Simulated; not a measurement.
# ThPdSi (BaPtSb type): from the first guess to the electronic structure, part 4 of 4

What volume does ThPdSi (BaPtSb type) take, and is it a metal or an insulator at this level? The pressure is brought towards zero step by step, and the electronic structure follows. This structure was made by substitution into a known type, so it needn't be the compound's stable form.

DFT LDA, scalar-relativistic, plane waves, PAW. Earlier steps stand in the parts before.

**10. The same volume on a finer mesh, shape and atoms relaxed**

The input, input.yaml:

```yaml
crystal:
  lattice:
    - [4.3324450129, 0.0, 0.0]
    - [-2.1662225064, 3.7520074417, 0.0]
    - [0.0, 0.0, 3.6656820418]
  atoms:
    - { symbol: Th, position: [0.0, 0.0, 0.0] }
    - { symbol: Pd, position: [0.6666666667, 0.3333333333, 0.5] }
    - { symbol: Si, position: [0.3333333333, 0.6666666667, 0.5] }
basis:
  ecutwfc: 420
  ecutrho_ratio: 4
kpoints:
  mp_grid: { grid: [8, 8, 8] }
hamiltonian:
  xc: lda
scf:
  occupations: { method: gaussian, width: 0.05 }
output:
  forces: true
  stress: true
  eigenvalues: true
relax:
  f_tol: 0.01
  max_steps: 40
  cell: { stress_tol: 0.1, fix: [volume] }
```

The run is started by

```console
$ dft run input.yaml --threads 4 --pin off --max-ram 4096MiB --backend cpu --events-out ev --progress --plain --runs-dir out
```

What it wrote (excerpt; [...] marks lines left out):

```text
Warning: RAYON_NUM_THREADS=4 ignored (pool sized by the plan → 4); use --threads N
[...]
Pseudopotentials: kind: paw
Pseudopotential: Th, paw, valence charge 12, recommended cutoff 420 eV (normal), Th.paw
Pseudopotential: Pd, paw, valence charge 18, recommended cutoff 420 eV (normal), Pd.paw
Pseudopotential: Si, paw, valence charge 4, recommended cutoff 420 eV (normal), Si.paw
Functional definition: SPW92
[...]
Crystal: 3 atoms, lattice volume = 59.587 Å³
[...]
  F+E_penalty+E_count = -20328.48416442 eV   max|allowed force component| = 2.467e-16 eV/Å   (the final SCF, on the basis selected at the relaxed cell)
  cell:  # Å, volume = 59.5870 Å³
    - [4.300963097111039, -2.8657865400483542e-11, 0.0]
    - [-2.150481548530701, 3.7247433028518864, 0.0]
    - [0.0, 0.0, 3.7195420956713967]
  atoms:
    - { symbol: Th, position: [-1.7924780160941218e-34, -2.7946689203286424e-34, 0.0] }
    - { symbol: Pd, position: [0.6666666666666666, 0.3333333333333333, 0.5] }
    - { symbol: Si, position: [0.33333333333333326, 0.6666666666666665, 0.5] }
```

Run time: 16 s. Hardware: 4 threads of Arm Neoverse N1, shared host; peak memory 0.45 GiB.

The steps of the relaxation:

| step | energy from step 1 (meV/atom) | largest force component (eV/Å) | pressure (GPa) | volume (Å³/atom) |
| --- | --- | --- | --- | --- |
| 1 | 0.0 | 0.000 | -0.05 | 19.862 |
| 2 | -1.6 | 0.000 | 0.48 | 19.862 |
| 3 | -1.6 | 0.000 | 0.61 | 19.862 |
| 4 | -1.6 | 0.000 | 0.61 | 19.862 |

Step 1 is the start. Step 4 repeats the geometry before it on a plane-wave basis chosen anew for the final cell, which leaves the energy as it was.

This gives: volume 19.862 Å³/atom, pressure 0.61 GPa, a metal on this mesh.

**11. Stepping to 19.943 Å³/atom, shape and atoms relaxed**

input.yaml, as its differences from that of step 10:

```diff
@@ -2,5 +2,5 @@
   lattice:
-    - [4.3324450129, 0.0, 0.0]
-    - [-2.1662225064, 3.7520074417, 0.0]
-    - [0.0, 0.0, 3.6656820418]
+    - [4.3067963389, 0.0, 0.0]
+    - [-2.1533981694, 3.7297950385, 0.0]
+    - [0.0, 0.0, 3.7245867771]
   atoms:
```

The run is started by

```console
$ dft run input.yaml --threads 4 --pin off --max-ram 4096MiB --backend cpu --events-out ev --progress --plain --runs-dir out
```

What it wrote (excerpt; [...] marks lines left out):

```text
Warning: RAYON_NUM_THREADS=4 ignored (pool sized by the plan → 4); use --threads N
[...]
[... 5 set-up lines as earlier in the session ...]
[...]
Crystal: 3 atoms, lattice volume = 59.830 Å³
[...]
  cell:  # Å, volume = 59.8298 Å³
    - [4.303964860218146, -2.8848644092151838e-11, 1.0485471397382931e-19]
    - [-2.1519824300840895, 3.72734290595888, -5.242735698630636e-20]
    - [9.068004392302695e-20, -3.6681136130382157e-34, 3.729489027746014]
  atoms:
    - { symbol: Th, position: [3.5275279026836617e-34, 9.638784953198807e-34, -1.75952716596935e-35] }
    - { symbol: Pd, position: [0.6666666666666667, 0.3333333333333333, 0.5000000000000001] }
    - { symbol: Si, position: [0.3333333333333333, 0.6666666666666667, 0.5000000000000001] }
```

It took 11 s on 4 threads of Arm Neoverse N1, shared host; peak memory 0.45 GiB.

Step by step:

| step | energy from step 1 (meV/atom) | largest force component (eV/Å) | pressure (GPa) | volume (Å³/atom) |
| --- | --- | --- | --- | --- |
| 1 | 0.0 | 0.000 | 0.02 | 19.943 |
| 2 | 0.0 | 0.000 | 0.08 | 19.943 |
| 3 | 0.0 | 0.000 | 0.08 | 19.943 |

Step 1 is the start. Step 3 repeats the geometry before it on a plane-wave basis chosen anew for the final cell, which leaves the energy as it was. The run keeps the 12 symmetry operations that it found, so it can't reach a distortion that breaks them.

Result: volume 19.943 Å³/atom, pressure 0.08 GPa, no gap.

**12. The volume search in one table**

| step | level | mesh | relaxed | volume (Å³/atom) | pressure (GPa) |
| --- | --- | --- | --- | --- | --- |
| 2 | LDA | 6×6×4 | nothing | 25.381 | -18.07 |
| 3 | LDA | 6×6×4 | shape, atoms | 25.381 | -19.02 |
| 4 | LDA | 6×6×4 | shape, atoms | 24.112 | -16.24 |
| 5 | LDA | 6×6×4 | shape, atoms | 22.906 | -12.67 |
| 6 | LDA | 6×6×4 | shape, atoms | 21.761 | -7.93 |
| 7 | LDA | 6×6×4 | shape, atoms | 20.673 | -4.96 |
| 8 | LDA | 6×6×4 | shape, atoms | 19.639 | 1.57 |
| 9 | LDA | 6×6×4 | shape, atoms | 19.862 | 0.08 |
| 10 | LDA | 8×8×8 | shape, atoms | 19.862 | 0.61 |
| 11 | LDA | 8×8×8 | shape, atoms | 19.943 | 0.08 |

The cell before and after:

| cell as typed | before | after | change |
| --- | --- | --- | --- |
| a (Å) | 4.338 | 4.304 | -0.8 % |
| b (Å) | 4.338 | 4.304 | -0.8 % |
| c (Å) | 4.672 | 3.729 | -20.2 % |
| volume (Å³/atom) | 25.381 | 19.943 | -21.4 % |
| shortest distance (Å) | 2.505 | 2.485 | -0.8 % |
| space group | P-6m2 | P-6m2 | same |

**13. The electronic structure**

The input, input.yaml:

```yaml
crystal:
  lattice:
    - [4.3039648602, 0.0, 0.0]
    - [-2.1519824301, 3.727342906, 0.0]
    - [0.0, 0.0, 3.7294890277]
  atoms:
    - { symbol: Th, position: [0.0, 0.0, 0.0] }
    - { symbol: Pd, position: [0.6666666667, 0.3333333333, 0.5] }
    - { symbol: Si, position: [0.3333333333, 0.6666666667, 0.5] }
basis:
  ecutwfc: 420
  ecutrho_ratio: 4
kpoints:
  mp_grid: { grid: [8, 8, 8] }
  band_path:
    path:
      - [[0.0, 0.0, 0.0], [0.5, 0.0, 0.0], [0.33333333, 0.33333333, 0.0], [0.0, 0.0, 0.0], [0.0, 0.0, 0.5], [0.5, 0.0, 0.5], [0.33333333, 0.33333333, 0.5], [0.0, 0.0, 0.5]]
      - [[0.5, 0.0, 0.5], [0.5, 0.0, 0.0]]
      - [[0.33333333, 0.33333333, 0.5], [0.33333333, 0.33333333, 0.0]]
    npoints: 14
hamiltonian:
  xc: lda
scf:
  occupations: { method: gaussian, width: 0.05 }
  n_extra_bands: 15
output:
  forces: true
  stress: true
  eigenvalues: true
  populations: true
  hubbard: { sites: [{ species: Th, l: f }] }
  dos: { projected: true, de: 0.02, nscf_kmesh: { grid: [12, 12, 12] } }
  bader: false
  write_density: true
  write_potential: true
  elf: true
  volumetric_format: npy
```

The run is started by

```console
$ dft run input.yaml --threads 4 --pin off --max-ram 4096MiB --backend cpu --events-out ev --progress --plain --runs-dir out
```

What it wrote:

```text
Warning: RAYON_NUM_THREADS=4 ignored (pool sized by the plan → 4); use --threads N
Th: projections on atomic orbitals take those of the free atom [Xe 4f14 5d10] 5f0 6s2 6p6 6d2 7s2, of charge +0.00 (hamiltonian.pseudopotentials.projection_atoms); the dataset's partial waves leave at most 9.8e-5 of an orbital's norm unspanned inside its sphere
scf.n_extra_bands = 15 over 17 filled bands (N_el = 34.0): the run solves 32 bands
[... 8 set-up lines as earlier in the session ...]
Crystal: 3 atoms, lattice volume = 59.830 Å³
Basis set: ecut = 420 eV, 1171 PW (Γ)
Bands: 32, of which v1, the nominal top of the filled ones, is band 17 counted from 1 (16 counted from 0)
[... 2 set-up lines as earlier in the session ...]
k-points: 50 of 512 (time reversal used)
[... 13 set-up lines as earlier in the session ...]
SCF iter   1: F=—  HF=-20328.494772 eV  |F-HF|=—  |Δ(HF+E_count)|=         —  Δρ=8.52e-3  dr2=4.75e-2  ethr=1.77e-3  ⟨swp⟩=5.1  Hψ=6791  notcnv=0  defer=64
preconditioner: auto → Resta (q_TF=auto, 2.483 Å⁻¹)  ε∞=5.3  [insulator: Δε(μ)=0.080 eV  Ē_g=11.290 eV  σ=0.050 eV  W_gap=0.67  n_scr=20 (ndim 8)  ℏωp=23.5 eV  f_vac=0.000  D(μ)=0.84/eV (n_scr^D=0)  ε∞_Penn≈5.3]
SCF iter   2: F=—  HF=-20328.487298 eV  |F-HF|=—  |Δ(HF+E_count)|=   7.47e-3  Δρ=4.05e-3  dr2=1.05e-2  ethr=1.40e-4  ⟨swp⟩=2.0  Hψ=2349  notcnv=0  defer=301
preconditioner: auto → Kerker (q_TF=auto, 2.483 Å⁻¹)  [metal: Δε(μ)=0.042 eV  Ē_g=11.319 eV  σ=0.050 eV  W_gap=0.41  n_scr=20 (ndim 8)  ℏωp=23.5 eV  f_vac=0.000  D(μ)=0.96/eV (n_scr^D=8)]
SCF iter   3: F=—  HF=-20328.484821 eV  |F-HF|=—  |Δ(HF+E_count)|=   2.48e-3  Δρ=7.23e-4  dr2=4.15e-4  ethr=3.08e-5  ⟨swp⟩=2.9  Hψ=2152  notcnv=0  defer=301
SCF iter   4: F=—  HF=-20328.484711 eV  |F-HF|=—  |Δ(HF+E_count)|=   1.10e-4  Δρ=1.43e-4  dr2=1.29e-5  ethr=1.22e-6  ⟨swp⟩=2.8  Hψ=1816  notcnv=0  defer=301
SCF iter   5: F=—  HF=-20328.484707 eV  |F-HF|=—  |Δ(HF+E_count)|=   3.81e-6  Δρ=2.77e-5  dr2=5.82e-7  ethr=3.81e-8  ⟨swp⟩=2.5  Hψ=1784  notcnv=0  defer=301
SCF iter   6: F=-20328.484707 eV  HF=-20328.484707 eV  |F-HF|=1.04e-8  |Δ(HF+E_count)|=   1.17e-7  Δρ=5.02e-6  dr2=2.29e-8  ethr=2.94e-10  ⟨swp⟩=13.1  Hψ=10640  notcnv=0
SCF 1 converged in 6 iterations: F = -20328.484707 eV  dr2 = 2.29e-8
NSCF: frozen V_eff on 129 k-points
NSCF: frozen V_eff on 133 k-points
SCF converged after 6 iterations
Free energy (F): -20328.484707 eV
Harris-Foulkes:  -20328.484707 eV  (|F-HF|=1.04e-8)
Internal energy: -20328.483357 eV  (E = F + TS)
E sigma→0 (E₀):  -20328.484032 eV
Entropy (-TS):   -0.001350 eV (-0.450 meV/atom)
Fermi energy:    15.697941 eV
--- Per-component energies (eV) ---
  E_band       = -190.852094
  E_kinetic    = 784.829109
  E_local      = -2990.468452  (includes V_loc(G=0)·N_el)
  E_nonlocal   = 408.878787
  E_hartree    = 1215.566724
  E_xc         = -612.433488
  E_vxc        = -442.059796  (∫ρ·V_xc dr)
  E_paw        = -15798.339667  (= ΣΔE_a)
  E_vpaw       = -383.167717  (= ΣTr[D̂ρ^β])
  E_aug_tail   = 0.000190  (compensation charges beyond the density's cutoff)
  E_ewald      = -3337.522504
  E_core_change = 1.005944  (= ΣΔE_core)
  E_smearing   = -0.001350  (= −TS)
  E_closure    = -0.000000  (closes the sum)
  Σ components = -20328.484707   (vs F -20328.484707, Δ=0.00e0)
--- Forces (eV/Å), atoms counted from 1 ---
  atom   1  Th     0.00000000     0.00000000     0.00000000
  atom   2  Pd     0.00000000    -0.00000000     0.00000000
  atom   3  Si    -0.00000000    -0.00000000    -0.00000000
  max |Σ_I F_I| component: 7.40e-17 eV/Å
--- Stress (GPa, compression-positive) ---
        0.069015      -0.000000       0.000000
       -0.000000       0.069015       0.000000
        0.000000       0.000000       0.114761
  P = ⅓ Tr σ = 0.0843 GPa (0.843 kbar)
--- Band table (eV; the first three rows and the last of 50) ---
  k-point 0: bands = ["-69.3521", "-35.1656", "-35.1656", "-35.0964", "-23.7054", "-1.5103", "-1.5103", "-1.2404", "6.1838", "10.9248", "10.9248", "11.0329", "12.0396", "12.0396", "14.9466", "14.9479", "14.9479", "16.2426", "17.3017", "17.7883", "17.7883", "18.1703", "18.1703", "18.5748", "19.9293", "19.9327", "19.9327", "20.1496", "22.1939", "22.1939", "23.4145", "23.6367"]
  k-point 1: bands = ["-69.3521", "-35.1655", "-35.1655", "-35.0973", "-23.6980", "-1.4917", "-1.4917", "-1.4352", "6.4679", "10.8318", "10.8318", "11.1544", "12.0250", "12.0250", "15.0526", "15.0526", "15.1357", "15.7339", "17.2832", "17.6849", "17.6849", "18.1796", "18.1796", "18.5790", "19.5685", "19.5685", "19.5974", "20.7451", "22.4745", "22.4745", "23.7447", "23.7447"]
  k-point 2: bands = ["-69.3521", "-35.1653", "-35.1653", "-35.0994", "-23.6799", "-1.8613", "-1.4463", "-1.4463", "7.1707", "10.6551", "10.6551", "11.4049", "11.9057", "11.9057", "14.2079", "15.3878", "15.3878", "16.2356", "17.2912", "17.4557", "17.4557", "18.1976", "18.1976", "18.5893", "19.1177", "19.1177", "19.6269", "21.1481", "21.7484", "21.7484", "24.6569", "25.3068"]
  k-point 49: bands = ["-69.3519", "-35.1663", "-35.1659", "-35.1018", "-23.6413", "-2.1853", "-1.7340", "-1.6067", "7.8063", "10.6046", "11.5046", "11.8980", "12.0193", "12.4521", "13.1925", "14.0911", "15.0796", "15.7675", "17.4514", "17.7675", "17.7725", "18.3257", "18.4473", "18.5533", "18.6386", "20.5420", "20.9231", "21.4464", "22.9241", "23.2336", "23.5796", "24.6000"]
--- Löwdin populations: 3 sites ---
  site symbol       q [e]
     0     Th     12.1574
     1     Pd     17.1312
     2     Si      4.4856
  spilling = 0.006639 (of n_electrons = 34.000000)
--- Occupation matrices: 1 shell (Löwdin-built; ε = 2.00e-2, provisional) ---
  Th0 f_5F: site group D3h (-6m2)
  Th0 f_5F -      Tr n = 0.3000  λ = 0.026 0.026 0.040 0.046 0.046 0.058 0.058  [7× z3 0.14 E''(0.29)]
  Tr n, λ and their labels are of the run-group-symmetrised matrices; stabiliser: 24 of 24 elements of G0×{1,Θ} (closed), max defect 2.9e-16 at τ = 4.2e-3
```

Run time: 20 s. Hardware: 4 threads of Arm Neoverse N1, shared host; peak memory 0.47 GiB.

Read off: volume 19.943 Å³/atom, pressure 0.08 GPa, a metal on this mesh.

Levels next to the Fermi level at the named points, in eV from the Fermi level:

| point | filled | empty |
| --- | --- | --- |
| Γ | -0.75 -0.75 -0.75 | 0.55 1.60 2.09 |
| M | -3.46 -0.57 -0.10 | 0.26 1.96 1.99 |
| K | -3.37 -3.32 -2.57 | 0.69 1.25 1.39 |
| A | -4.09 -4.09 -2.60 | 0.44 0.44 1.06 |
| L | -2.63 -2.04 -1.53 | 0.20 2.06 2.21 |
| H | -2.50 -1.64 -0.43 | 0.11 1.67 2.04 |

Bands that cross the Fermi level on the path (counted from 0), with the number of crossings: 15: 3, 16: 6, 17: 6.

Counts of states by energy window, in eV from the Fermi level:

| from | to | total | Th 5f | Pd 4d | Th 6d | Si 3p |
| --- | --- | --- | --- | --- | --- | --- |
| -7 | -6 | 0.00 | 0.00 | 0.00 | 0.00 | 0.00 |
| -6 | -5 | 0.53 | 0.00 | 0.24 | 0.07 | 0.13 |
| -5 | -4 | 4.56 | 0.06 | 2.96 | 0.49 | 0.75 |
| -4 | -3 | 4.81 | 0.08 | 3.93 | 0.34 | 0.23 |
| -3 | -2 | 1.92 | 0.06 | 0.97 | 0.42 | 0.27 |
| -2 | -1 | 1.92 | 0.12 | 0.42 | 0.51 | 0.67 |
| -1 | 0 | 2.20 | 0.23 | 0.28 | 0.75 | 0.77 |
| 0 | 1 | 2.01 | 0.36 | 0.16 | 0.95 | 0.31 |
| 1 | 2 | 2.48 | 1.49 | 0.16 | 0.58 | 0.10 |
| 2 | 3 | 9.20 | 7.96 | 0.20 | 0.63 | 0.13 |
| 3 | 4 | 3.95 | 2.48 | 0.10 | 1.10 | 0.15 |
| 4 | 5 | 2.28 | 0.47 | 0.05 | 1.08 | 0.23 |
| 5 | 6 | 2.30 | 0.28 | 0.05 | 0.89 | 0.40 |

Below -7 eV the file holds 2.0 more states, down to its end at -10 eV.

The projection uses the shells of the potentials' files: it has no valence p orbitals on Th, Pd, so such weight is missing from the shares.

The shells' filling, with natural orbitals sorted by occupation:

| shell | channel | electrons | over 0.8 | 0.2 to 0.8 | under 0.2 |
| --- | --- | --- | --- | --- | --- |
| Th 5f (atom 1) | each spin | 0.30 | 0 | 0 | 7 |

Density in a lattice plane of the grid's cell (edges 4.30 and 4.30 Å, at 0.500 of the third edge), which holds Pd and Si.

Ten even steps from ' ' (0.07 e/Å³) to '@' (13.46 e/Å³):
```
                                                
                                                
                                                
                                                
                                                
                                                
                                                
                                                
                                    ......      
                              ..::------::..    
                            ..--++****++--..    
                          ::==##%%@@%%**--..    
                        ..==##@@@@@@%%++::..    
                      ..::**%%@@@@%%**--..      
                      ..--**##%%##**--..        
                      ..::==++++==::..          
                      ....::::::..              
                                                
                                                
                                                
```
Columns run along the first of these edges and rows up along the second, over one cell in 24 and 20 even steps from the bottom left corner. Atoms in the plane (fractional): Pd at (0.67, 0.33), Si at (0.33, 0.67).

ELF in the same plane.

Ten even steps from '0' (0.09) to '9' (0.75):
```
000134677888888765431000
011346789999999875421100
123568899888999875422111
345788876555788875433333
457887543333689875444444
568986334434799865443344
579985344336998643333333
479974333469985322333223
479975334799853234444322
479986668997423456665432
479998899974235666666532
478988998642356654566432
577777776423566433565423
566666654324665334664323
444444443235665556653334
322233443335666665433344
111123443234555544333432
000123443223333322334321
000123443322222233443210
000123455544444555432100
```
Columns run along the first of these edges and rows up along the second, over one cell in 24 and 20 even steps from the bottom left corner. Atoms in the plane (fractional): Pd at (0.67, 0.33), Si at (0.33, 0.67).

Both are smooth fields of the valence electrons: close to the nuclei they are not physical.

Outside the cores ELF peaks at 0.75 on the Si–Pd line, 0.9 Å from Si; 0.75 beside Si, off the lines to its neighbours, 1.1 Å from Si.

**14. What came out**

This closing draws on all 4 parts. Changes of volume or cell count from the first structure of part 1.

| quantity | value |
| --- | --- |
| space group | P-6m2 (No. 187) |
| conventional cell | a = 4.304 Å, b = 4.304 Å, c = 3.729 Å, α = 90.00°, β = 90.00°, γ = 120.00° |
| volume | 19.943 Å³/atom |
| pressure | 0.08 GPa |
| gap | none (metal) |
| states at the Fermi level | about 1.9 (mean within 0.5 eV; 1.4 at the level itself) per eV per cell |
| highest ELF outside the cores | 0.75, about 0.9 Å from Si |

Over the 10 runs shown the cell moved from 25.38 to 19.94 Å³/atom, a change of -21.4 %, where the pressure is zero within 0.08 GPa. The shape changed strongly (edges by -1, -1, -20 %), so the end may no longer be the structure type named at the start. There is no gap at this level of theory; the largest share of the states at the Fermi level is Th 6d (49 % of the projected weight). Spin–orbit coupling is left out, though the cell holds Th; in elements this heavy it can shift levels and gaps by tenths of an eV.
